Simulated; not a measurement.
# RbBa3: a trial structure relaxed, part 2 of 2

Where does this trial cell of RbBa3 go when cell and atoms are let free?

DFT PBE, scalar-relativistic, plane waves, PAW. The steps go on from the part before.

### Step 4. Final relaxation

The end of the coarse run is made exact in the group found at a tolerance of 0.06 Å and reduced to its primitive cell, now 4 atoms.

input.yaml

```yaml
crystal:
  lattice:
    - [6.4012357346, 0.0, 0.0]
    - [0.0, 6.4012357346, 0.0]
    - [0.0, 0.0, 6.5817549384]
  atoms:
    - { symbol: Rb, position: [0.0, 0.0, 0.0] }
    - { symbol: Ba, position: [0.0, 0.5, 0.5] }
    - { symbol: Ba, position: [0.5, 0.0, 0.5] }
    - { symbol: Ba, position: [0.5, 0.5, 0.0] }
basis:
  ecutwfc: 420
kpoints:
  mp_grid: { grid: [8, 8, 8] }
hamiltonian:
  xc: pbe
scf:
  occupations: { method: gaussian, width: 0.1 }
output:
  forces: true
  stress: true
  eigenvalues: true
  write_density: true
  write_potential: true
  elf: true
  volumetric_format: npy
relax:
  adjacent_minimum: "off"
  f_tol: 0.01
  max_steps: 80
  cell: { stress_tol: 0.05 }
```

Run with:

```console
dft run input.yaml --threads 1 --pin off --max-ram 2560MiB --backend cpu --events-out ev --progress --plain --runs-dir out
```

What it wrote:

```text
Warning: RAYON_NUM_THREADS=1 ignored (pool sized by the plan → 1); use --threads N
Engine: dft, aarch64-unknown-linux-gnu
Pseudopotentials: kind: paw
Pseudopotential: Rb, paw, valence charge 9, recommended cutoff 420 eV (normal), Rb.paw
Pseudopotential: Ba, paw, valence charge 10, recommended cutoff 420 eV (normal), Ba.paw
Functional definition: PBE
  parameter kappa = 0.804
  parameter beta = 0.06672455060314922
  exchange = pbe_x(kappa = kappa, mu = beta*pi^2/3)
  correlation = pbe_c(beta = beta)
Crystal: 4 atoms, lattice volume = 269.693 Å³
Basis set: ecut = 420 eV, 5289 PW (Γ), exchange–correlation on 90×90×90 points (8 copies of the dense FFT grid, shifted against one another)
Bands: 24, of which v1, the nominal top of the filled ones, is band 20 counted from 1 (19 counted from 0)
Symmetry: 16 space group operations
Space group: P4/mmm (ITA 123), of the structure as read, at distance tolerance 6.5e-5 Å
k-points: 75 of 512
Non-local potential: Rb, projectors of the file, l = 0: 3, l = 1: 2, l = 2: 2
Non-local potential: Ba, projectors of the file, l = 0: 3, l = 1: 2, l = 2: 2, l = 3: 2
PAW form: soft (Blöchl's): semilocal exchange-correlation on the pseudo side does not see the compensation charge
PAW one-centre angular grid: Rb, 110 points (default); XC on 64 Gauss nodes
PAW one-centre angular grid: Ba, 194 points (default); XC on 64 Gauss nodes
Initial density: superposition of atomic densities (neutral atoms: chi_scale 0, normalization atom), corrected by the library's trained network
Initial wavefunctions: pseudopotential atomic-orbital guess
Functional: x = pbe(κ = 0.804, μ = 0.2195149727645171), c = pbe(β = 0.06672455060314922)
SCF iter   1: F=—  HF=-21115.479796 eV  |F-HF|=—  |Δ(HF+E_count)|=         —  Δρ=1.59e-3  dr2=1.10e-2  ethr=1.77e-3  ⟨swp⟩=8.3  Hψ=9750  notcnv=0
preconditioner: auto → Kerker (q_TF=auto, 1.977 Å⁻¹)  [metal: Δε(μ)=0.009 eV  Ē_g=1.316 eV  σ=0.100 eV  W_gap=0.05  n_scr=32 (ndim 8)  ℏωp=6.0 eV  f_vac=0.000  D(μ)=3.99/eV (n_scr^D=18)]
SCF iter   2: F=—  HF=-21115.480564 eV  |F-HF|=—  |Δ(HF+E_count)|=   7.68e-4  Δρ=1.05e-3  dr2=5.43e-3  ethr=2.82e-5  ⟨swp⟩=2.5  Hψ=3857  notcnv=0
SCF iter   3: F=—  HF=-21115.480719 eV  |F-HF|=—  |Δ(HF+E_count)|=   1.56e-4  Δρ=3.11e-4  dr2=4.58e-4  ethr=1.39e-5  ⟨swp⟩=1.5  Hψ=2047  notcnv=0
SCF iter   4: F=—  HF=-21115.480707 eV  |F-HF|=—  |Δ(HF+E_count)|=   1.29e-5  Δρ=9.68e-5  dr2=4.62e-5  ethr=1.17e-6  ⟨swp⟩=1.3  Hψ=1860  notcnv=0
SCF iter   5: F=—  HF=-21115.480658 eV  |F-HF|=—  |Δ(HF+E_count)|=   4.89e-5  Δρ=2.59e-5  dr2=1.42e-6  ethr=1.18e-7  ⟨swp⟩=3.0  Hψ=3357  notcnv=0
SCF iter   6: F=—  HF=-21115.480659 eV  |F-HF|=—  |Δ(HF+E_count)|=   8.83e-7  Δρ=4.70e-6  dr2=1.22e-7  ethr=3.65e-9  ⟨swp⟩=2.1  Hψ=2210  notcnv=0
SCF iter   7: F=-21115.480659 eV  HF=-21115.480659 eV  |F-HF|=1.36e-9  |Δ(HF+E_count)|=   4.75e-8  Δρ=1.31e-6  dr2=8.92e-9  ethr=2.56e-10  ⟨swp⟩=12.3  Hψ=15364  notcnv=0
SCF 1 converged in 7 iterations: F = -21115.480659 eV  dr2 = 8.92e-9
relax step   1: F+E_penalty+E_count = -21115.48065860 eV  Δ(F+E_penalty+E_count) = +0.000e0 eV  max|allowed force component| = 1.403e-29 eV/Å  Δτ_max = 0.0000 Å  P = +0.209 GPa  Ω = 269.693 Å³  (7 SCF iters, dr2 threshold 1.00e-7 eV, accepted)
Crystal: 4 atoms, lattice volume = 271.661 Å³
Basis set: ecut = 420 eV, 5323 PW (Γ), exchange–correlation on 90×90×90 points (8 copies of the dense FFT grid, shifted against one another)
Initial density: handed on by an earlier stage of this run
Initial wavefunctions: those handed on with the density
iter 1 solved again at ethr=2.50e-7 eV; its pass at ethr=3.10e-3 eV (dr2=9.77e-5 eV) is discarded
SCF iter   1: F=—  HF=-21115.482997 eV  |F-HF|=—  |Δ(HF+E_count)|=         —  Δρ=9.31e-5  dr2=7.80e-5  ethr=2.50e-7  ⟨swp⟩=3.0  Hψ=11543  notcnv=0
preconditioner: auto → Kerker (q_TF=auto, 1.974 Å⁻¹)  [metal: Δε(μ)=0.012 eV  Ē_g=1.316 eV  σ=0.100 eV  W_gap=0.07  n_scr=32 (ndim 8)  ℏωp=6.0 eV  f_vac=0.000  D(μ)=4.00/eV (n_scr^D=18)]
SCF iter   2: F=—  HF=-21115.482992 eV  |F-HF|=—  |Δ(HF+E_count)|=   5.04e-6  Δρ=5.97e-5  dr2=4.17e-5  ethr=2.00e-7  ⟨swp⟩=1.0  Hψ=1800  notcnv=0
SCF iter   3: F=—  HF=-21115.482983 eV  |F-HF|=—  |Δ(HF+E_count)|=   9.54e-6  Δρ=1.57e-5  dr2=2.59e-6  ethr=1.07e-7  ⟨swp⟩=2.0  Hψ=2075  notcnv=0
SCF iter   4: F=—  HF=-21115.482982 eV  |F-HF|=—  |Δ(HF+E_count)|=   8.02e-7  Δρ=5.27e-6  dr2=2.12e-7  ethr=6.65e-9  ⟨swp⟩=2.1  Hψ=2110  notcnv=0
SCF iter   5: F=-21115.482982 eV  HF=-21115.482982 eV  |F-HF|=5.20e-9  |Δ(HF+E_count)|=   2.45e-8  Δρ=1.39e-6  dr2=1.51e-8  ethr=3.40e-10  ⟨swp⟩=11.5  Hψ=14752  notcnv=0
SCF 2 converged in 5 iterations: F = -21115.482982 eV  dr2 = 1.51e-8
relax step   2: F+E_penalty+E_count = -21115.48298183 eV  Δ(F+E_penalty+E_count) = -2.323e-3 eV  max|allowed force component| = 7.470e-30 eV/Å  Δτ_max = 0.0000 Å  P = +0.155 GPa  Ω = 271.661 Å³  energy of the carried Pulay correction = -1.314e-5 eV  (5 SCF iters, dr2 threshold 1.33e-7 eV, accepted)
Crystal: 4 atoms, lattice volume = 277.635 Å³
Basis set: ecut = 420 eV, 5443 PW (Γ), exchange–correlation on 90×90×90 points (8 copies of the dense FFT grid, shifted against one another)
iter 1 solved again at ethr=1.89e-6 eV; its pass at ethr=3.10e-3 eV (dr2=7.37e-4 eV) is discarded
SCF iter   1: F=—  HF=-21115.486304 eV  |F-HF|=—  |Δ(HF+E_count)|=         —  Δρ=2.69e-4  dr2=6.83e-4  ethr=1.89e-6  ⟨swp⟩=3.3  Hψ=12450  notcnv=0
preconditioner: auto → Kerker (q_TF=auto, 1.967 Å⁻¹)  [metal: Δε(μ)=0.008 eV  Ē_g=1.310 eV  σ=0.100 eV  W_gap=0.04  n_scr=32 (ndim 8)  ℏωp=5.9 eV  f_vac=0.000  D(μ)=4.14/eV (n_scr^D=18)]
SCF iter   2: F=—  HF=-21115.486248 eV  |F-HF|=—  |Δ(HF+E_count)|=   5.57e-5  Δρ=1.78e-4  dr2=3.78e-4  ethr=1.75e-6  ⟨swp⟩=1.0  Hψ=1800  notcnv=0
SCF iter   3: F=—  HF=-21115.486171 eV  |F-HF|=—  |Δ(HF+E_count)|=   7.69e-5  Δρ=4.76e-5  dr2=2.69e-5  ethr=9.70e-7  ⟨swp⟩=2.0  Hψ=2076  notcnv=0
SCF iter   4: F=—  HF=-21115.486119 eV  |F-HF|=—  |Δ(HF+E_count)|=   5.19e-5  Δρ=1.23e-5  dr2=1.58e-6  ethr=6.90e-8  ⟨swp⟩=2.1  Hψ=2198  notcnv=0
SCF iter   5: F=—  HF=-21115.486119 eV  |F-HF|=—  |Δ(HF+E_count)|=   2.54e-7  Δρ=3.66e-6  dr2=1.32e-7  ethr=4.05e-9  ⟨swp⟩=2.0  Hψ=2521  notcnv=0
SCF iter   6: F=-21115.486119 eV  HF=-21115.486119 eV  |F-HF|=1.23e-9  |Δ(HF+E_count)|=   1.01e-8  Δρ=9.12e-7  dr2=5.37e-9  ethr=1.95e-10  ⟨swp⟩=11.8  Hψ=15159  notcnv=0
SCF 3 converged in 6 iterations: F = -21115.486119 eV  dr2 = 5.37e-9
relax step   3: F+E_penalty+E_count = -21115.48611923 eV  Δ(F+E_penalty+E_count) = -3.137e-3 eV  max|allowed force component| = 8.995e-29 eV/Å  Δτ_max = 0.0000 Å  P = -0.001 GPa  Ω = 277.635 Å³  energy of the carried Pulay correction = -5.244e-5 eV  (6 SCF iters, dr2 threshold 7.61e-8 eV, accepted)
Initial wavefunctions: pseudopotential atomic-orbital guess (no wavefunctions were taken with the density)
iter 1 solved again at ethr=1.80e-7 eV; its pass at ethr=3.10e-3 eV (dr2=7.00e-5 eV) is discarded
SCF iter   1: F=—  HF=-21115.486209 eV  |F-HF|=—  |Δ(HF+E_count)|=         —  Δρ=5.91e-6  dr2=1.57e-8  ethr=1.80e-7  ⟨swp⟩=4.3  Hψ=16117  notcnv=0
eigensolver tolerance schedule: the retry pair's looser diagonalisation over-reported the residual by 4448.47 of it (diagonalisation noise at 0.35 of the residual, at the tolerance the schedule requests for it); recorded, not acted on — ethr = c·dr2/N_el stays at c = 1.0e-1
preconditioner: auto → Kerker (q_TF=auto, 1.967 Å⁻¹)  [metal: Δε(μ)=0.005 eV  Ē_g=1.311 eV  σ=0.100 eV  W_gap=0.03  n_scr=32 (ndim 8)  ℏωp=5.9 eV  f_vac=0.000  D(μ)=4.16/eV (n_scr^D=18)]
SCF iter   2: F=—  HF=-21115.486170 eV  |F-HF|=—  |Δ(HF+E_count)|=   3.94e-5  Δρ=3.12e-6  dr2=4.71e-9  ethr=4.04e-11  ⟨swp⟩=3.5  Hψ=4615  notcnv=0
SCF iter   3: F=—  HF=-21115.486170 eV  |F-HF|=—  |Δ(HF+E_count)|=   8.06e-8  Δρ=3.41e-7  dr2=6.68e-10  ethr=1.21e-11  ⟨swp⟩=2.0  Hψ=2970  notcnv=0
SCF iter   4: F=—  HF=-21115.486170 eV  |F-HF|=—  |Δ(HF+E_count)|=  2.22e-10  Δρ=2.36e-7  dr2=2.29e-10  ethr=1.71e-12  ⟨swp⟩=1.0  Hψ=1801  notcnv=0
SCF iter   5: F=-21115.486170 eV  HF=-21115.486170 eV  |F-HF|=1.46e-11  |Δ(HF+E_count)|=  1.86e-10  Δρ=5.59e-8  dr2=1.06e-11  ethr=1.00e-12  ⟨swp⟩=5.3  Hψ=10236  notcnv=0
SCF 4 converged in 5 iterations: F = -21115.486170 eV  dr2 = 1.06e-11
relax step   4: F+E_penalty+E_count = -21115.48616985 eV  Δ(F+E_penalty+E_count) = -5.063e-5 eV  max|allowed force component| = 9.422e-29 eV/Å  Δτ_max = 0.0000 Å  P = -0.001 GPa  Ω = 277.635 Å³  stress off target by 2.90e-2 GPa  SCF on the basis re-selected at this cell (its energy is not comparable with the rows above)  (5 SCF iters)
basis re-selected at this cell: Δ(F+E_penalty+E_count) = -5.063e-5 eV, ΔP = -0.000 GPa vs the last step (what re-selecting the basis moved, of the pressure what is left beyond the Pulay correction that the steps carried, after the strain that the cell walked since its last selection, with what the two solves' SCF thresholds leave and, on support functions, any second-order correction that the steps lacked; it is no measure of the basis error at this ecutwfc). This SCF's stress stands 2.90e-2 GPa from its target on what of the cell is left free (relax.cell.stress_tol is 5.00e-2 GPa) and its largest allowed force component is 9.42e-29 eV/Å (relax.f_tol is 1.00e-2 eV/Å): within both
SCF converged after 5 iterations
Free energy (F): -21115.486170 eV
Harris-Foulkes:  -21115.486170 eV  (|F-HF|=1.46e-11)
Internal energy: -21115.465378 eV  (E = F + TS)
E sigma→0 (E₀):  -21115.475774 eV
Entropy (-TS):   -0.020792 eV (-5.198 meV/atom)
Fermi energy:    4.652627 eV
--- Per-component energies (eV) ---
  E_band       = -387.786488
  E_kinetic    = 688.279162
  E_local      = -1856.679799  (includes V_loc(G=0)·N_el)
  E_nonlocal   = 344.850832
  E_hartree    = 557.243459
  E_xc         = -627.814590
  E_vxc        = -534.519316  (∫ρ·V_xc dr)
  E_paw        = -18295.399363  (= ΣΔE_a)
  E_vpaw       = -144.204361  (= ΣTr[D̂ρ^β])
  E_aug_tail   = -0.000006  (compensation charges beyond the density's cutoff)
  E_ewald      = -1925.945073
  E_smearing   = -0.020792  (= −TS)
  E_closure    = -0.000000  (closes the sum)
  Σ components = -21115.486170   (vs F -21115.486170, Δ=0.00e0)
--- Forces (eV/Å), atoms counted from 1 ---
  atom   1  Rb     0.00000000     0.00000000     0.00000000
  atom   2  Ba    -0.00000000     0.00000000     0.00000000
  atom   3  Ba    -0.00000000    -0.00000000     0.00000000
  atom   4  Ba     0.00000000    -0.00000000    -0.00000000
  max |Σ_I F_I| component: 2.90e-28 eV/Å
--- Stress (GPa, compression-positive) ---
        0.013360       0.000000       0.000000
        0.000000       0.013360       0.000000
        0.000000       0.000000      -0.028995
  P = ⅓ Tr σ = -0.0008 GPa (-0.008 kbar)
--- Band table (eV; the first three rows and the last of 75) ---
  k-point 0: bands = ["-24.6166", "-24.5920", "-24.5812", "-23.3683", "-9.8720", "-9.8705", "-9.8705", "-9.7513", "-9.7513", "-9.7405", "-9.6508", "-9.6405", "-9.6405", "-7.4917", "-7.4917", "-7.4882", "2.0279", "3.9480", "4.2306", "4.2613", "4.7663", "4.7663", "4.7970", "6.2972"]
  k-point 1: bands = ["-24.6158", "-24.5928", "-24.5812", "-23.3683", "-9.8658", "-9.8658", "-9.8644", "-9.7535", "-9.7535", "-9.7410", "-9.6595", "-9.6431", "-9.6431", "-7.4921", "-7.4921", "-7.4896", "2.1066", "3.9820", "4.2190", "4.3364", "4.8092", "4.8092", "4.8308", "6.1725"]
  k-point 2: bands = ["-24.6136", "-24.5950", "-24.5812", "-23.3683", "-9.8528", "-9.8528", "-9.8426", "-9.7606", "-9.7606", "-9.7421", "-9.6840", "-9.6493", "-9.6493", "-7.4930", "-7.4930", "-7.4929", "2.3354", "3.9328", "4.2697", "4.5492", "4.9257", "4.9338", "4.9338", "5.9762"]
  k-point 74: bands = ["-24.6087", "-24.5904", "-24.5904", "-23.3683", "-9.9219", "-9.8676", "-9.8676", "-9.8670", "-9.6785", "-9.6785", "-9.6603", "-9.6488", "-9.6257", "-7.4926", "-7.4926", "-7.4888", "3.8893", "3.8948", "3.8948", "3.9839", "5.4002", "5.5237", "5.5237", "5.5239"]
--- Relaxed structure (3 steps of the walk, 3 accepted, 1 SCFs on fresh bases) ---
  F+E_penalty+E_count = -21115.48616985 eV   max|allowed force component| = 9.422e-29 eV/Å   (the final SCF, on the basis selected at the relaxed cell)
  cell:  # Å, volume = 277.6348 Å³
    - [6.479791336547942, 1.9081588385105926e-34, 0.0]
    - [1.9081588385105926e-34, 6.479791336547942, 0.0]
    - [0.0, 0.0, 6.6122889466101835]
  atoms:
    - { symbol: Rb, position: [-4.407252847640644e-38, -3.6727107063672033e-39, 0.0] }
    - { symbol: Ba, position: [-1.0283589977827911e-37, 0.5, 0.5000000000000001] }
    - { symbol: Ba, position: [0.5, -3.672710706366157e-39, 0.5000000000000001] }
    - { symbol: Ba, position: [0.5, 0.5, 0.0] }
```

It took 4.2 min on 1 thread of Arm Neoverse N1, shared host; peak memory 0.75 GiB.

Step by step:

| step | E - E(step 1) (eV/cell) | largest force component (eV/Å) | pressure (GPa) | volume (Å³) |
| --- | --- | --- | --- | --- |
| 1 | 0.0000 | 0.0000 | 0.21 | 269.69 |
| 2 | -0.0023 | 0.0000 | 0.15 | 271.66 |
| 3 | -0.0055 | 0.0000 | 0.00 | 277.63 |
| 4 | -0.0055 | 0.0000 | 0.00 | 277.63 |

Step 1 is the start. Step 4 repeats the geometry before it on a plane-wave basis chosen anew for that cell, so its energy need not be comparable with the rows above.

|  | before | after | change |
| --- | --- | --- | --- |
| a (Å) | 6.401 | 6.480 | +1.2 % |
| b (Å) | 6.401 | 6.480 | +1.2 % |
| c (Å) | 6.582 | 6.612 | +0.5 % |
| volume (Å³/atom) | 67.42 | 69.41 | +2.9 % |
| shortest distance (Å) | 4.526 | 4.582 | +1.2 % |
| space group (0.01 Å) | P4/mmm | P4/mmm | same |

The run keeps the 16 symmetry operations of the start, so it could not have lowered the symmetry.

Density in a lattice plane of the grid's cell (edges 6.48 and 6.61 Å, at 1.000 of the third edge), which holds Rb and Ba.

Ten even steps from ' ' (0.02 e/Å³) to '@' (2.03 e/Å³):
```
@@@@%%==..                              ..==%%@@
%%##++::                                  ::++##
--::..                                      ..::
                                                
                                                
                        ..                      
                  ..::------::..                
                ..--++******++--..              
                ::++**==--==**++::              
                ::++**::..::**++::              
                ::++**==--==**++::              
                ..--++******++--..              
                  ..::------::..                
                        ..                      
                                                
                                                
--::..                                      ..::
%%##++::                                  ::++##
@@@@%%==..                              ..==%%@@
==##@@**::                              ::**@@##
```
Columns run along the first of these edges and rows up along the second, over one cell in 24 and 20 even steps from the bottom left corner. Atoms in the plane (fractional): Rb at (1.00, 0.00), Ba at (0.50, 0.50).

ELF in the same plane.

Values, 12 rows by 12 columns:
```
0.76 0.87 0.57 0.06 0.24 0.52 0.56 0.52 0.24 0.06 0.57 0.87
0.73 0.55 0.13 0.08 0.27 0.29 0.27 0.29 0.27 0.08 0.13 0.55
0.08 0.06 0.09 0.15 0.10 0.11 0.14 0.11 0.10 0.15 0.09 0.06
0.24 0.27 0.27 0.10 0.19 0.64 0.78 0.64 0.19 0.10 0.27 0.27
0.55 0.53 0.28 0.12 0.68 0.85 0.62 0.85 0.68 0.12 0.28 0.53
0.59 0.56 0.25 0.16 0.83 0.54 0.03 0.54 0.83 0.16 0.25 0.56
0.55 0.53 0.28 0.12 0.68 0.85 0.62 0.85 0.68 0.12 0.28 0.53
0.24 0.27 0.27 0.10 0.19 0.64 0.78 0.64 0.19 0.10 0.27 0.27
0.08 0.06 0.09 0.15 0.10 0.11 0.14 0.11 0.10 0.15 0.09 0.06
0.73 0.55 0.13 0.08 0.27 0.29 0.27 0.29 0.27 0.08 0.13 0.55
0.76 0.87 0.57 0.06 0.24 0.52 0.56 0.52 0.24 0.06 0.57 0.87
0.01 0.74 0.74 0.08 0.20 0.53 0.58 0.53 0.20 0.08 0.74 0.74
```
Columns run along the first of these edges and rows up along the second, over one cell in 12 and 12 even steps from the bottom left corner. Atoms in the plane (fractional): Rb at (1.00, 0.00), Ba at (0.50, 0.50).

Both are smooth fields of the valence electrons: close to the nuclei they are not physical.

Maxima of ELF outside the ion cores: 0.62 between the atoms, 3.1 Å from Ba.

### Step 5. Summary of results

What follows sums up all 2 parts. Changes of volume or cell count from the first structure of part 1.

| quantity | value |
| --- | --- |
| symmetry at the end (tolerance 0.05 Å) | space group P4/mmm (No. 123) |
| conventional cell | a = 6.480 Å, b = 6.480 Å, c = 6.612 Å, α = 90.00°, β = 90.00°, γ = 90.00° |
| volume | 69.41 Å³/atom |
| energy over the elements | +0.12 eV/atom |
| gap on the mesh | none (metal) |

The symmetry goes from space group P4_2/mmc (No. 131) to space group P4/mmm (No. 123), and the volume per atom grows by 118.1 % from the first guess. The formation energy is positive, so the separate elements lie lower. No finished test with a distortion of lower symmetry is shown, so the end may be a saddle point.
